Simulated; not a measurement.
# Te2Mo: the cost of one run

Program: an electronic-structure code. Level of theory: DFT PBE+D3(BJ), scalar-relativistic, plane waves, PAW. These are calculated values, not measurements.

1 further run of the same task is left out (it didn't finish).

## Step 1: The starting structure

The structure is hexagonal, space group P-6m2 (No. 187). Conventional cell: a = 3.776 Å, b = 3.776 Å, c = 32.000 Å, α = 90.00°, β = 90.00°, γ = 120.00°. Around Mo (site symmetry -6m2) lie 6 Te at 2.81 Å. Around Te (site symmetry 3m) lie 3 Mo at 2.81 Å.

As a file:

```
CELL_PARAMETERS angstrom
3.77581 0.00000 0.00000
-1.88791 3.26995 0.00000
0.00000 0.00000 32.00000
ATOMIC_POSITIONS crystal
Mo 0.00000 0.00000 0.50000
Te 0.33333 0.66667 0.55539
Te 0.33333 0.66667 0.44461
```

## Step 2: Quick check of gap and forces

The sheet is isolated along c: the input cuts the Coulomb interaction between periodic copies.

File input.yaml:

```yaml
crystal:
  lattice:
    - [3.77581424, 0.0, 0.0]
    - [-1.88790712, 3.2699510518, 0.0]
    - [0.0, 0.0, 32.0]
  atoms:
    - { symbol: Mo, position: [0.0, 0.0, 0.5] }
    - { symbol: Te, position: [0.3333333333, 0.6666666667, 0.5553877608] }
    - { symbol: Te, position: [0.3333333333, 0.6666666667, 0.4446122392] }
  periodic: [true, true, false]
basis:
  ecutwfc: 420
kpoints:
  mp_grid: { grid: [6, 6, 1] }
hamiltonian:
  xc: pbe
  dispersion: d3bj
scf:
  occupations: { method: gaussian, width: 0.1 }
output:
  forces: true
  stress: true
  eigenvalues: true
```

Launch:

```
dft run input.yaml --threads 1 --pin off --max-ram 2560MiB --backend cpu --events-out ev --progress --plain --runs-dir out
```

What time and memory should one allow on 1 thread of Intel Xeon 6975P-C (Granite Rapids), shared host?

About 4.1 s, with a peak of 0.53 GiB.
